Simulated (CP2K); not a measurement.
# GFN2-xTB run of CH3GaO (SMILES O=[CH][GaH2])

Aim: the energy difference between two shapes of CH3GaO at GFN2-xTB, from 2 runs. 

Program for the calculation: CP2K 2026.2.

1 further run of the same task is left out (set aside as unsound or not needed).

### Step 1. Starting point

CH3GaO: 6 atoms, total charge 0, spin state singlet. As SMILES, `O=[CH][GaH2]`. The shape comes from GFN2-xTB, which is rough for such elements, and wasn't checked as a minimum.

Bond lengths: O1–C2 1.211 Å, C2–Ga3 2.075 Å, C2–H4 1.113 Å, Ga3–H5 1.576 Å, Ga3–H6 1.611 Å. Angles: O1–C2–Ga3 104.9°, O1–C2–H4 118.9°, Ga3–C2–H4 136.2°, C2–Ga3–H5 106.8°, C2–Ga3–H6 131.3°, H5–Ga3–H6 121.9°.

### Step 2. Energy and forces at GFN2-xTB

calc.inp reads:

```
&GLOBAL
  PROJECT calc
  RUN_TYPE ENERGY_FORCE
  PRINT_LEVEL MEDIUM
&END

&FORCE_EVAL
  METHOD QS
  &DFT
    &QS
      METHOD XTB
      EPS_DEFAULT 1.0E-10
      &XTB
        GFN_TYPE TBLITE
        &TBLITE
          METHOD GFN2
        &END
        CHECK_ATOMIC_CHARGES F
      &END
    &END
    ! isolated system
    &POISSON
      PERIODIC NONE
      POISSON_SOLVER ANALYTIC
    &END
    ! SCF settings
    &SCF
      SCF_GUESS ATOMIC
      EPS_SCF 1.0E-07
      MAX_SCF 150
      ADDED_MOS 2
      &DIAGONALIZATION
        ALGORITHM STANDARD
      &END
      &MIXING
        METHOD DIRECT_P_MIXING
        ALPHA 0.4
      &END
      &SMEAR ON
        METHOD FERMI_DIRAC
        ELECTRONIC_TEMPERATURE [K] 300
      &END
    &END
    ! extra output
    &PRINT
      &MOMENTS
        PERIODIC F
        REFERENCE COM
        MAX_MOMENT 1
      &END
      &MO ON
        ENERGIES T
        OCCUPATION_NUMBERS T
        NDIGITS 6
        &EACH
          QS_SCF 0
        &END
        ADD_LAST NUMERIC
      &END
      &HIRSHFELD OFF
      &END
    &END
  &END
  ! structure
  &SUBSYS
    ! box in angstrom
    &CELL
      ABC 13.3 14 10.7
      PERIODIC NONE
    &END
    &COORD
      O      6.935595     4.982170     4.980920
      C      5.996075     5.682420     5.287590
      Ga     6.767405     7.607220     5.369630
      H      5.002505     5.208140     5.451090
      H      8.297495     7.500550     5.006270
      H      6.071215     9.017830     5.719080
    &END
  &END
  ! extra output
  &PRINT
    &FORCES ON
    &END
  &END
&END
```

Command:

```console
$ OMP_NUM_THREADS=1 cp2k.psmp -i calc.inp > calc.out 2>&1
```

Log:

```text
CP2K| version string:                                       CP2K version 2026.2
[...]
 GLOBAL| Method name                                                        CP2K
[...]
 GLOBAL| Run type                                                   ENERGY_FORCE
[...]
                             - Atoms:                                          6
[...]
                             - Spherical basis functions:                     20
[...]
 Number of electrons:                                                         16
[...]
  *** SCF run converged in    17 steps ***
[...]
  Fermi energy:                                                -0.33921601974837
[...]
 TB_DIPOLE| Moment [Debye]         -1.32810051       0.65288446       0.38833168
 TB_DIPOLE| Derivative [a.u.]       0.00000000       0.00000000       0.00000000
[...]
 ENERGY| Total FORCE_EVAL ( QS ) energy [hartree]             -8.846868457616537
 FORCES| Atomic forces [hartree/bohr]
 FORCES|   Atom     x               y               z               |f|
 FORCES|      1 -3.85083399E-04  2.00013942E-04  9.65495078E-05   4.44540897E-04
 FORCES|      2  1.07414572E-04 -1.47415387E-04  5.17984460E-06   1.82471963E-04
 FORCES|      3  4.77362322E-05 -5.31169687E-05 -2.53479033E-05   7.57804489E-05
 FORCES|      4  2.60337810E-04 -2.94553749E-05 -8.49721334E-05   2.75433582E-04
 FORCES|      5 -4.98753544E-05  1.52095623E-05  1.38245338E-05   5.39444111E-05
 FORCES|      6  1.94701398E-05  1.47642265E-05 -5.23384947E-06   2.49892359E-05
 FORCES| Sum    -2.55465137E-18  2.99273681E-17 -3.92498127E-17
 FORCES| Total atomic force                                       4.94238951E-17
[...]
```

Wall time 0.46 s (1 thread of Arm Neoverse N1, shared host); peak memory 0.14 GiB.

### Step 3. The distorted shape at the same level

run.inp reads:

```
&GLOBAL
  PROJECT run
  RUN_TYPE ENERGY_FORCE
  PRINT_LEVEL MEDIUM
&END GLOBAL

&FORCE_EVAL
  METHOD QUICKSTEP
  &DFT
    CHARGE 0
    MULTIPLICITY 1
    &QS
      METHOD XTB
      EPS_DEFAULT 1.0E-10
      &XTB
        GFN_TYPE TBLITE
        &TBLITE
          METHOD GFN2
        &END TBLITE
        CHECK_ATOMIC_CHARGES F
      &END XTB
    &END QS
    &POISSON
      PERIODIC NONE
      POISSON_SOLVER ANALYTIC
    &END POISSON
    &SCF
      SCF_GUESS ATOMIC
      EPS_SCF 1.0E-07
      MAX_SCF 150
      ADDED_MOS 2
      &DIAGONALIZATION
        ALGORITHM STANDARD
      &END DIAGONALIZATION
      &MIXING
        METHOD DIRECT_P_MIXING
        ALPHA 0.4
      &END MIXING
      &SMEAR ON
        METHOD FERMI_DIRAC
        ELECTRONIC_TEMPERATURE [K] 300
      &END SMEAR
    &END SCF
    &PRINT
      &MOMENTS
        PERIODIC F
        REFERENCE COM
        MAX_MOMENT 1
      &END MOMENTS
      &MO ON
        ENERGIES T
        OCCUPATION_NUMBERS T
        NDIGITS 6
        &EACH
          QS_SCF 0
        &END EACH
        ADD_LAST NUMERIC
      &END MO
      &HIRSHFELD OFF
      &END HIRSHFELD
    &END PRINT
  &END DFT
  &SUBSYS
    &CELL
      ABC [angstrom] 13.3 14 10.7
      PERIODIC NONE
    &END CELL
    &COORD
      O      6.926946     4.990434     4.979800
      C      6.017521     5.673398     5.321489
      Ga     6.764983     7.539830     5.397355
      H      4.996749     5.186752     5.461647
      H      8.303251     7.468972     5.026727
      H      6.076987     9.009566     5.720200
    &END COORD
  &END SUBSYS
  &PRINT
    &FORCES ON
    &END FORCES
  &END PRINT
&END FORCE_EVAL
```

Command:

```console
$ OMP_NUM_THREADS=1 cp2k.psmp -i run.inp -o run.out
```

Log:

```text
CP2K| version string:                                       CP2K version 2026.2
[...]
 GLOBAL| Method name                                                        CP2K
[...]
 GLOBAL| Run type                                                   ENERGY_FORCE
[...]
                             - Atoms:                                          6
[...]
                             - Spherical basis functions:                     20
[...]
 Number of electrons:                                                         16
[...]
  *** SCF run converged in    16 steps ***
[...]
  Fermi energy:                                                -0.33867152358135
[...]
 TB_DIPOLE| Moment [Debye]         -1.24800344       0.34360694       0.38419809
 TB_DIPOLE| Derivative [a.u.]       0.00000000       0.00000000       0.00000000
[...]
 ENERGY| Total FORCE_EVAL ( QS ) energy [hartree]             -8.844741361207666
 FORCES| Atomic forces [hartree/bohr]
 FORCES|   Atom     x               y               z               |f|
 FORCES|      1  2.82139951E-02 -2.14437385E-02 -9.92747953E-03   3.68024224E-02
 FORCES|      2 -4.03527843E-02  4.53281817E-03  8.61554793E-03   4.15104964E-02
 FORCES|      3  3.76331536E-03  1.82403342E-02  2.04943538E-03   1.87369293E-02
 FORCES|      4  7.73068011E-03  4.39508114E-03  9.70248572E-05   8.89323153E-03
 FORCES|      5 -1.17086678E-03 -6.09990934E-04  1.98876867E-04   1.33512919E-03
 FORCES|      6  1.81566055E-03 -5.11450406E-03 -1.03340550E-03   5.52473547E-03
 FORCES| Sum    -1.68051337E-16  9.54097912E-18  7.80625564E-18
 FORCES| Total atomic force                                       1.68502877E-16
[...]
```

It took 0.48 s on 1 thread of Arm Neoverse N1, shared host; peak memory 0.14 GiB.

### Step 4. Results

Level: GFN2-xTB.

| quantity | value |
| --- | --- |
| first shape: total energy | -8.84687 Eh |
| first shape: dipole moment (from atomic charges alone) | 1.53 D |
| first shape: HOMO energy | -10.60 eV |
| first shape: LUMO energy | -8.33 eV |
| first shape: HOMO–LUMO gap | 2.27 eV |
| first shape: largest force on an atom | 0.023 eV/Å |
| distorted shape: total energy | -8.84474 Eh |
| distorted shape: dipole moment (from atomic charges alone) | 1.35 D |
| distorted shape: HOMO energy | -10.65 eV |
| distorted shape: LUMO energy | -8.32 eV |
| distorted shape: HOMO–LUMO gap | 2.33 eV |
| distorted shape: largest force on an atom | 2.135 eV/Å |
| energy change with the atoms displaced | 0.058 eV |

In words: With the atoms displaced the energy rises by 0.06 eV (1.3 kcal/mol). The dipole (first shape) comes from point charges on the atoms alone, without atomic dipoles, so it is partial. The dipole (distorted shape) comes from point charges on the atoms alone, without atomic dipoles, so it is partial.
